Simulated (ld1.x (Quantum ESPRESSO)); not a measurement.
**Pseudopotential generation for scandium: PAW, PBE**

Aim: build the potential from the settings below, then test how well it stands in for the atom: other configurations, scattering, ghost states and the plane-wave cutoff that it needs.

The numbers are computed with ld1.x (Quantum ESPRESSO) 7.5 (PBE, scalar-relativistic, spin-unpolarised reference atom).

## Step 1: Starting point

The settings as typed:

```
element                 : scandium (Sc, Z = 21)
type                    : PAW
frozen core             : [Ne]
valence charge          : 11
reference configuration : 3s2 3p6 3d1 4s1.5 4p0 (charge +0.5)
partial waves           : 3s (bound): rcut 1.55, rcutus 1.85 bohr; 4s (bound): rcut 1.55, rcutus 1.85 bohr; 3p (bound): rcut 1.60, rcutus 1.80 bohr; 4p (bound, empty): rcut 1.60, rcutus 1.80 bohr; 3d (bound): rcut 1.40, rcutus 1.95 bohr; 3d channel at 0.45 Ry: rcut 1.40, rcutus 1.95 bohr; 4f channel at 0.25 Ry: rcut 1.70, rcutus 2.00 bohr; 4f channel at 2.7 Ry: rcut 1.70, rcutus 2.00 bohr
local potential         : all-electron potential smoothed inside 1.45 bohr (lloc = -1)
core correction         : Bessel-smoothed model core, default radius (core density twice the valence density)
augmentation charge     : BESSEL, radius 1.20 bohr
```

An earlier all-electron run gives the scale for the radii.

All-electron outer shells of the reference configuration (PBE, scalar-relativistic, ld1.x):

```
shell  level (eV)  outermost node (bohr)  outermost maximum (bohr)
   2s     -477.64                   0.10                      0.28
   2p     -391.57                      –                      0.23
   3s      -58.35                   0.42                      0.92
   3p      -36.94                   0.39                      0.97
   4s       -6.87                   1.32                      3.02
   3d       -6.44                      –                      1.10
   4p       -3.80                   1.48                      3.74
```

## Step 2: Generating the potential

Input file Sc.in:

```
 &input
   title='Sc', zed=21., rel=1, dft='PBE', iswitch=3,
   config='[Ar] 3d1 4s1.5 4p0 4f-2',
   nld=4, rlderiv=2.20, eminld=-6.0, emaxld=5.0, deld=0.02
 /
 &inputp
   pseudotype=3, lpaw=.true., tm=.true., lloc=-1, rcloc=1.45,
   nlcc=.true., new_core_ps=.true.,
   which_augfun='BESSEL', rmatch_augfun=1.20,
   file_pseudopw='Sc.UPF', file_wfcaegen='ae.wfc', file_wfcncgen='nc.wfc', file_beta='beta', file_chi='chi', file_wfcusgen='us.wfc'
 /
8
3S  1  0   2.00   0.00  1.55  1.85  0.0
4S  2  0   1.50   0.00  1.55  1.85  0.0
3P  2  1   6.00   0.00  1.60  1.80  0.0
4P  3  1   0.00   0.00  1.60  1.80  0.0
3D  3  2   1.00   0.00  1.40  1.95  0.0
3D  3  2   0.00   0.45  1.40  1.95  0.0
4F  4  3  -2.00   0.25  1.70  2.00  0.0
4F  4  3  -2.00   2.70  1.70  2.00  0.0
 &test
   configts(1)='3s2 3p6 3d1 4s1.5 4p0'
 /
```

Started as:

```
$ ld1.x < Sc.in > Sc.out
```

The output, Sc.out (without the banner and most projector matrices):

```text
     Program LD1 v.7.5
     --------------------------- All-electron run ----------------------------

     Sc
     scalar relativistic calculation

     atomic number is 21.00
     dft =PBE   lsd =0 sic =0 latt =0  beta=0.20 tr2=1.0E-14
     Exchange-correlation= PBE
                           (   1   4   3   4   0   0   0)
     mesh =1173 r(mesh) = 100.03074 a.u. xmin = -7.00 dx = 0.01250
     1 Ry =  13.60569312 eV, c = 137.03599908

     n l     nl                  e(Ry)          e(Ha)          e(eV)
     1 0     1S 1( 2.00)      -323.4404      -161.7202     -4400.6314
     2 0     2S 1( 2.00)       -35.1056       -17.5528      -477.6363
     2 1     2P 1( 6.00)       -28.7800       -14.3900      -391.5719
     3 0     3S 1( 2.00)        -4.2888        -2.1444       -58.3515
     3 1     3P 1( 6.00)        -2.7150        -1.3575       -36.9388
     3 2     3D 1( 1.00)        -0.4730        -0.2365        -6.4349
     4 0     4S 1( 1.50)        -0.5048        -0.2524        -6.8683
     4 1     4P 1( 0.00)        -0.2790        -0.1395        -3.7961

     final scf error:  4.6E-15 reached in  26 iterations

     Etot =   -1527.912469 Ry,    -763.956235 Ha,  -20788.308178 eV

     Ekin =    1539.531607 Ry,     769.765804 Ha,   20946.394599 eV
     Encl =   -3624.747685 Ry,   -1812.373842 Ha,  -49317.204648 eV
     Eh   =     634.902061 Ry,     317.451030 Ha,    8638.282599 eV
     Exc  =     -77.598452 Ry,     -38.799226 Ha,   -1055.780727 eV

     normalization and overlap integrals

     s(1S/1S) =  1.000000  <r> =   0.0730  <r2> =    0.0072  r(max) =   0.0476
     s(2S/2S) =  1.000000  <r> =   0.3435  <r2> =    0.1396  r(max) =   0.2845
     s(2P/2P) =  1.000000  <r> =   0.3077  <r2> =    0.1169  r(max) =   0.2329
     s(3S/3S) =  1.000000  <r> =   1.0749  <r2> =    1.3331  r(max) =   0.9213
     s(3P/3P) =  1.000000  <r> =   1.1682  <r2> =    1.6089  r(max) =   0.9685
     s(3D/3D) =  1.000000  <r> =   1.7780  <r2> =    4.2392  r(max) =   1.0974
     s(4S/4S) =  1.000000  <r> =   3.5299  <r2> =   14.2229  r(max) =   3.0207
     s(4P/4P) =  1.000000  <r> =   4.4972  <r2> =   23.2526  r(max) =   3.7359

     ------------------------ End of All-electron run ------------------------

     --------------------- Generating PAW atomic setup --------------------

      Generating local potential from pseudized AE potential:
      Matching radius rcloc =   1.4500

      Local pseudo, rcloc= 1.463 Estimated cut-off energy=    11.39 Ry

      Computing core charge for nlcc:

       r > 0.56 : true rho core
      Core charge pseudized with two Bessel functions
      Integrated core pseudo-charge :   6.10
      Wfc-us  3S rcutus= 1.832  Estimated cut-off energy=    16.24 Ry
      Wfc-us  4S rcutus= 1.832  Estimated cut-off energy=    33.38 Ry
      Wfc-us  3P rcutus= 1.787  Estimated cut-off energy=    26.08 Ry
      Wfc-us  4P rcutus= 1.787  Estimated cut-off energy=    47.79 Ry
      Wfc-us  3D rcutus= 1.926  Estimated cut-off energy=    30.83 Ry
      Wfc-us  3D rcutus= 1.926  Estimated cut-off energy=    40.90 Ry
      Wfc-us  4F rcutus= 2.025  Estimated cut-off energy=    34.28 Ry
      Wfc-us  4F rcutus= 2.025  Estimated cut-off energy=    36.86 Ry

     Required augmentation: BESSEL   radius:    1.200000
     Suggested rho cutoff for augmentation: 105.10 Ry

     Estimated PAW energy = -156.424181 Ryd

     The PAW screened D coefficients
     3.98807     2.78763     0.00000     0.00000     0.00000     0.00000
     0.00000     0.00000
     2.78763     1.35153     0.00000     0.00000     0.00000     0.00000
     0.00000     0.00000
     0.00000     0.00000    -0.50559     0.20803     0.00000     0.00000
     0.00000     0.00000
     0.00000     0.00000     0.20803     0.03078     0.00000     0.00000
     0.00000     0.00000
     0.00000     0.00000     0.00000     0.00000    -0.55625    -0.33015
     0.00000     0.00000
     0.00000     0.00000     0.00000     0.00000    -0.33015    -0.18466
     0.00000     0.00000
     0.00000     0.00000     0.00000     0.00000     0.00000     0.00000
    -0.00882    -0.01562
     0.00000     0.00000     0.00000     0.00000     0.00000     0.00000
    -0.01562    -0.00755

     The PAW descreened D coefficients (US)
     1.57838    -0.28726     0.00000     0.00000     0.00000     0.00000
     0.00000     0.00000
    -0.28726    -0.66768     0.00000     0.00000     0.00000     0.00000
     0.00000     0.00000
     0.00000     0.00000     1.82943    -0.23917     0.00000     0.00000
     0.00000     0.00000
     0.00000     0.00000    -0.23917    -0.42098     0.00000     0.00000
     0.00000     0.00000
     0.00000     0.00000     0.00000     0.00000     2.63279     2.03347
     0.00000     0.00000
     0.00000     0.00000     0.00000     0.00000     2.03347     1.57696
     0.00000     0.00000
     0.00000     0.00000     0.00000     0.00000     0.00000     0.00000
    -0.05127    -0.01808
     0.00000     0.00000     0.00000     0.00000     0.00000     0.00000
    -0.01808     0.05963

     ------------------- End of pseudopotential generation -------------------

     [... the all-electron block is printed once more ...]


     Computing logarithmic derivative in   2.19624
     Computing logarithmic derivative in   2.19624
     Computing the partial wave expansion
     R is outside the sphere for l=    0 j= 0.00
     R is outside the sphere for l=    0 j= 0.00
     R is outside the sphere for l=    1 j= 0.00
     R is outside the sphere for l=    1 j= 0.00
     R is outside the sphere for l=    2 j= 0.00
     R is outside the sphere for l=    2 j= 0.00
     R is outside the sphere for l=    3 j= 0.00
     R is outside the sphere for l=    3 j= 0.00

     ---------------------- Testing the pseudopotential ----------------------

     Sc
     scalar relativistic calculation

     atomic number is 21.00   valence charge is 11.00
     dft = SLA  PW   PBX  PBC   lsd =0 sic =0 latt =0  beta=0.20 tr2=1.0E-14
     mesh =1173 r(mesh) = 100.03074 xmin = -7.00 dx = 0.01250

     n l     nl             e AE (Ry)        e PS (Ry)    De AE-PS (Ry)
     1 0     3S   1( 2.00)       -4.28876       -4.28873       -0.00003
     2 1     3P   1( 6.00)       -2.71495       -2.71493       -0.00002
     3 2     3D   1( 1.00)       -0.47295       -0.47294       -0.00002
     2 0     4S   1( 1.50)       -0.50481       -0.50480       -0.00000
     3 1     4P   1( 0.00)       -0.27901       -0.27901       -0.00000

     eps = 2.0E-15  iter =  6

     Etot =   -1527.912469 Ry,    -763.956235 Ha,  -20788.308178 eV
     Etotps =  -156.424178 Ry,     -78.212089 Ha,   -2128.259361 eV

     Ekin =     111.184303 Ry,      55.592151 Ha,    1512.739502 eV
     Encl =    -260.578374 Ry,    -130.289187 Ha,   -3545.349385 eV
     Ehrt =      70.568409 Ry,      35.284204 Ha,     960.132116 eV
     Ecxc =     -77.598516 Ry,     -38.799258 Ha,   -1055.781595 eV
     (Ecc =     -21.816470 Ry,     -10.908235 Ha,    -296.828201 eV)

     ---------------------- End of pseudopotential test ----------------------
```

Run time: 1.7 s. Hardware: 1 thread of Neoverse-V2, shared host. (Generation and the later configuration tests together.)

All-electron and pseudo partial waves u(r) = r·R(r), from the program's wave files:

```csv
r (bohr),4p AE,4p PS
0.100,0.0880,-0.0135
0.200,0.1200,-0.0516
0.300,0.0689,-0.1077
0.400,-0.0143,-0.1722
0.500,-0.0950,-0.2346
0.600,-0.1570,-0.2848
0.700,-0.1960,-0.3155
0.800,-0.2124,-0.3228
0.900,-0.2095,-0.3069
1.000,-0.1914,-0.2711
1.100,-0.1621,-0.2214
1.200,-0.1250,-0.1641
1.300,-0.0830,-0.1050
1.400,-0.0383,-0.0482
1.500,0.0076,0.0044
1.600,0.0532,0.0527
1.700,0.0979,0.0979
1.800,0.1409,0.1409
1.900,0.1819,0.1819
2.000,0.2205,0.2205
2.100,0.2567,0.2567
2.200,0.2902,0.2902
2.300,0.3213,0.3213
2.400,0.3497,0.3497
2.500,0.3757,0.3757
2.600,0.3992,0.3992
```

## Step 3: Testing the new file in other configurations

Input file Sc.test.in:

```
 &input
   title='Sc', zed=21., rel=1, dft='PBE', iswitch=2,
   config='[Ar] 3d1 4s1.5 4p0 4f-2'
 /
 &test
   file_pseudo='Sc.UPF', nconf=8,
   configts(1)='3s2 3p6 3d1 4s1.5 4p0',
   configts(2)='3s2 3p6 3d1 4s2 4p0',
   configts(3)='3s2 3p6 3d1 4s1 4p0',
   configts(4)='3s2 3p6 3d1 4s0 4p0',
   configts(5)='3s2 3p6 3d0 4s0 4p0',
   configts(6)='3s2 3p6 3d0 4s2 4p1',
   configts(7)='3s2 3p5 3d1 4s2 4p0',
   configts(8)='3s2 3p6 3d1 4s0 4p2'
 /
```

Started as:

```
$ ld1.x < Sc.test.in > Sc.test.out
```

Sc.test.out, the pseudopotential blocks:

```text
     ---------------------- Testing the pseudopotential ----------------------

     Sc
     scalar relativistic calculation

     atomic number is 21.00   valence charge is 11.00
     dft =SLA  PW   PBX  PBC   lsd =0 sic =0 latt =0  beta=0.20 tr2=1.0E-14
     mesh =1173 r(mesh) = 100.03074 xmin = -7.00 dx = 0.01250

     n l     nl             e AE (Ry)        e PS (Ry)    De AE-PS (Ry)
     1 0     3S   1( 2.00)       -4.28876       -4.28873       -0.00003
     2 1     3P   1( 6.00)       -2.71495       -2.71493       -0.00002
     3 2     3D   1( 1.00)       -0.47295       -0.47294       -0.00002
     2 0     4S   1( 1.50)       -0.50481       -0.50480       -0.00000
     3 1     4P   1( 0.00)       -0.27901       -0.27901       -0.00000

     eps = 2.0E-15  iter =  6

     Etot =   -1527.912469 Ry,    -763.956235 Ha,  -20788.308178 eV
     Etotps =  -156.424178 Ry,     -78.212089 Ha,   -2128.259361 eV

     Ekin =     111.184303 Ry,      55.592151 Ha,    1512.739502 eV
     Encl =    -260.578374 Ry,    -130.289187 Ha,   -3545.349385 eV
     Ehrt =      70.568409 Ry,      35.284204 Ha,     960.132116 eV
     Ecxc =     -77.598516 Ry,     -38.799258 Ha,   -1055.781595 eV
     (Ecc =     -21.816470 Ry,     -10.908235 Ha,    -296.828201 eV)

     ---------------------- End of pseudopotential test ----------------------

     ---------------------- Testing the pseudopotential ----------------------

     Sc
     [...]
     n l     nl             e AE (Ry)        e PS (Ry)    De AE-PS (Ry)
     1 0     3S   1( 2.00)       -4.04529       -4.04526       -0.00003
     2 1     3P   1( 6.00)       -2.47136       -2.47133       -0.00003
     3 2     3D   1( 1.00)       -0.23765       -0.23764       -0.00001
     2 0     4S   1( 2.00)       -0.30744       -0.30743       -0.00001
     3 1     4P   1( 0.00)       -0.10784       -0.10784        0.00000

     eps = 8.1E-15  iter =  8

     Etot =   -1528.114898 Ry,    -764.057449 Ha,  -20791.062354 eV
     Etotps =  -156.626622 Ry,     -78.313311 Ha,   -2131.013758 eV
     dEtot_ae =      -0.202428 Ry
     dEtot_ps =      -0.202444 Ry,   Delta E=       0.000016 Ry

     [...]
     ---------------------- End of pseudopotential test ----------------------

     ---------------------- Testing the pseudopotential ----------------------

     Sc
     [...]
     n l     nl             e AE (Ry)        e PS (Ry)    De AE-PS (Ry)
     1 0     3S   1( 2.00)       -4.55962       -4.55958       -0.00004
     2 1     3P   1( 6.00)       -2.98553       -2.98551       -0.00002
     3 2     3D   1( 1.00)       -0.73259       -0.73256       -0.00003
     2 0     4S   1( 1.00)       -0.71496       -0.71495       -0.00000
     3 1     4P   1( 0.00)       -0.46454       -0.46455        0.00001

     eps = 1.5E-15  iter =  9

     Etot =   -1527.608007 Ry,    -763.804003 Ha,  -20784.165754 eV
     Etotps =  -156.119698 Ry,     -78.059849 Ha,   -2124.116706 eV
     dEtot_ae =       0.304463 Ry
     dEtot_ps =       0.304480 Ry,   Delta E=      -0.000017 Ry

     [...]
     ---------------------- End of pseudopotential test ----------------------

     ---------------------- Testing the pseudopotential ----------------------

     Sc
     [...]
     n l     nl             e AE (Ry)        e PS (Ry)    De AE-PS (Ry)
     1 0     3S   1( 2.00)       -5.17445       -5.17437       -0.00007
     2 1     3P   1( 6.00)       -3.59787       -3.59783       -0.00004
     3 2     3D   1( 1.00)       -1.31651       -1.31642       -0.00009
     2 0     4S   1( 0.00)       -1.16788       -1.16787       -0.00000
     3 1     4P   1( 0.00)       -0.86361       -0.86385        0.00024

     eps = 2.4E-15  iter = 10

     Etot =   -1526.669560 Ry,    -763.334780 Ha,  -20771.397535 eV
     Etotps =  -155.181202 Ry,     -77.590601 Ha,   -2111.347815 eV
     dEtot_ae =       1.242909 Ry
     dEtot_ps =       1.242976 Ry,   Delta E=      -0.000066 Ry

     [...]
     ---------------------- End of pseudopotential test ----------------------

     ---------------------- Testing the pseudopotential ----------------------

     Sc
     [...]
     n l     nl             e AE (Ry)        e PS (Ry)    De AE-PS (Ry)
     1 0     3S   1( 2.00)       -6.35247       -6.35180       -0.00067
     2 1     3P   1( 6.00)       -4.74819       -4.74744       -0.00075
     3 2     3D   1( 0.00)       -2.37412       -2.37401       -0.00011
     2 0     4S   1( 0.00)       -1.83203       -1.83194       -0.00008
     3 1     4P   1( 0.00)       -1.44936       -1.45475        0.00539  !

     eps = 8.7E-15  iter = 14

     Etot =   -1524.841626 Ry,    -762.420813 Ha,  -20746.527221 eV
     Etotps =  -153.353453 Ry,     -76.676726 Ha,   -2086.480021 eV
     dEtot_ae =       3.070844 Ry
     dEtot_ps =       3.070725 Ry,   Delta E=       0.000119 Ry

     [...]
     ---------------------- End of pseudopotential test ----------------------

     ---------------------- Testing the pseudopotential ----------------------

     Sc
     [...]
     n l     nl             e AE (Ry)        e PS (Ry)    De AE-PS (Ry)
     1 0     3S   1( 2.00)       -4.49513       -4.49358       -0.00156
     2 1     3P   1( 6.00)       -2.90052       -2.89900       -0.00152
     3 2     3D   1( 0.00)       -0.58118       -0.57983       -0.00136
     2 0     4S   1( 2.00)       -0.43001       -0.42958       -0.00044
     3 1     4P   1( 1.00)       -0.18508       -0.18524        0.00016

     eps = 8.1E-15  iter = 14

     Etot =   -1527.860286 Ry,    -763.930143 Ha,  -20787.598180 eV
     Etotps =  -156.372487 Ry,     -78.186244 Ha,   -2127.556075 eV
     dEtot_ae =       0.052184 Ry
     dEtot_ps =       0.051691 Ry,   Delta E=       0.000493 Ry

     [...]
     ---------------------- End of pseudopotential test ----------------------

     ---------------------- Testing the pseudopotential ----------------------

     Sc
     [...]
     n l     nl             e AE (Ry)        e PS (Ry)    De AE-PS (Ry)
     1 0     3S   1( 2.00)       -5.07379       -5.06696       -0.00682  !
     2 1     3P   1( 5.00)       -3.47299       -3.46703       -0.00596  !
     3 2     3D   1( 1.00)       -1.12452       -1.12357       -0.00095
     2 0     4S   1( 2.00)       -0.84732       -0.84733        0.00000
     3 1     4P   1( 0.00)       -0.55672       -0.55644       -0.00028

     eps = 2.3E-15  iter = 25

     Etot =   -1525.161927 Ry,    -762.580964 Ha,  -20750.885146 eV
     Etotps =  -153.676068 Ry,     -76.838034 Ha,   -2090.869427 eV
     dEtot_ae =       2.750542 Ry
     dEtot_ps =       2.748109 Ry,   Delta E=       0.002433 Ry

     [...]
     ---------------------- End of pseudopotential test ----------------------

     ---------------------- Testing the pseudopotential ----------------------

     Sc
     [...]
     n l     nl             e AE (Ry)        e PS (Ry)    De AE-PS (Ry)
     1 0     3S   1( 2.00)       -4.22795       -4.22888        0.00093
     2 1     3P   1( 6.00)       -2.65288       -2.65362        0.00074
     3 2     3D   1( 1.00)       -0.39726       -0.39690       -0.00036
     2 0     4S   1( 0.00)       -0.40093       -0.40075       -0.00017
     3 1     4P   1( 2.00)       -0.18429       -0.18430        0.00001

     eps = 3.6E-15  iter = 12

     Etot =   -1527.697869 Ry,    -763.848934 Ha,  -20785.388386 eV
     Etotps =  -156.209720 Ry,     -78.104860 Ha,   -2125.341517 eV
     dEtot_ae =       0.214601 Ry
     dEtot_ps =       0.214458 Ry,   Delta E=       0.000143 Ry

     [...]
     ---------------------- End of pseudopotential test ----------------------
```

Excitation and ionisation energies from 3s2 3p6 3d1 4s1.5 4p0, with the error of the potential.

```csv
valence configuration,charge,ΔE all-electron (eV),error AE − PS (meV)
3s2 3p6 3d1 4s2 4p0,0,-2.754,+0.2
3s2 3p6 3d1 4s1 4p0,+1,4.142,-0.2
3s2 3p6 3d1 4s0 4p0,+2,16.911,-0.9
3s2 3p6 3d0 4s0 4p0,+3,41.781,+1.6
3s2 3p6 3d0 4s2 4p1,0,0.710,+6.7
3s2 3p5 3d1 4s2 4p0,+1,37.423,+33
3s2 3p6 3d1 4s0 4p2,0,2.920,+1.9
```

## Step 4: Logarithmic derivatives

Taken from the files of the generation run. The phase is arctan(r·u′/u) with u = r·R, unwrapped, with energies in Ry. A pole is an energy at which the radial function vanishes at the test radius. The pseudo phase is shifted by a multiple of π to meet the all-electron one at the reference energy. Levels narrower than the energy grid can be missing from the poles. Left out: p, where the overlap operator is not positive , so their phases aren't trusted. The last column is the largest difference on the grid between −1 and +1 Ry.

| channel | radius (bohr) | reference (Ry) | poles AE | poles PS | window around the reference with phases within 0.05 rad (Ry) | largest difference near zero (rad) |
| --- | --- | --- | --- | --- | --- | --- |
| s | 2.20 | -0.50 | -4.11 | -4.11 | the whole range | 0.003 |
| d | 2.20 | -0.47 | 0.22 | 0.22 | the whole range | 0.000 |
| f | 2.20 | 0.25 | none | none | the whole range | 0.000 |

Phases (rad) along the scan:

```csv
E (Ry),s AE,s PS,f AE,f PS
-6.00,1.328,1.329,1.402,1.402
-5.48,1.293,1.293,1.395,1.396
-4.96,1.206,1.207,1.389,1.389
-4.44,-0.212,-0.212,1.381,1.381
-3.92,-1.660,-1.660,1.372,1.372
-3.40,-1.755,-1.755,1.361,1.361
-2.88,-1.806,-1.805,1.349,1.349
-2.36,-1.851,-1.851,1.335,1.335
-1.84,-1.902,-1.902,1.318,1.318
-1.32,-1.971,-1.971,1.297,1.297
-0.80,-2.075,-2.075,1.270,1.270
-0.28,-2.256,-2.256,1.234,1.234
0.24,-2.620,-2.619,1.184,1.184
0.76,-3.303,-3.300,1.109,1.109
1.28,-3.943,-3.939,0.986,0.986
1.80,-4.267,-4.263,0.750,0.750
2.32,-4.431,-4.428,0.238,0.238
2.84,-4.527,-4.524,-0.548,-0.548
3.36,-4.591,-4.587,-1.046,-1.046
3.88,-4.637,-4.632,-1.278,-1.278
4.40,-4.673,-4.667,-1.403,-1.402
4.92,-4.702,-4.696,-1.482,-1.481
```

## Step 5: Cutoff and ghost test in a Bessel basis

This step uses the generator's waves and projectors in a separate script. Basis: spherical Bessel functions vanishing at 20 bohr, q² up to the cutoff; potential fixed at the reference.

No cutoffs are read. The overlap operator is not positive in p (lowest eigenvalue -1.788), so the test is not defined there. The ghost test is not conclusive.

## Step 6: Results

```
                                                quantity                             value
                                                 cutoffs                    not determined
                                            bound ghosts                    not determined
                            largest test error (AE − PS)  +33 meV, for 3s2 3p5 3d1 4s2 4p0
largest phase difference near zero energy, channels read                         0.003 rad
         lowest eigenvalue of the overlap (Bessel basis)                        -1.788 (p)
```

**Reading.** The overlap operator is not positive definite in p, so a plane-wave run would break down once the basis is large enough. The worst unpolarised test, 3s2 3p5 3d1 4s2 4p0, is off by 33 meV on 37.4 eV; by total energies transferability rates as fair. No cutoffs are read. Ghosts could not be judged. Near zero energy the phases of the channels with partial waves that could be evaluated agree within 0.003 rad. All of this concerns the isolated atom, not yet a solid.
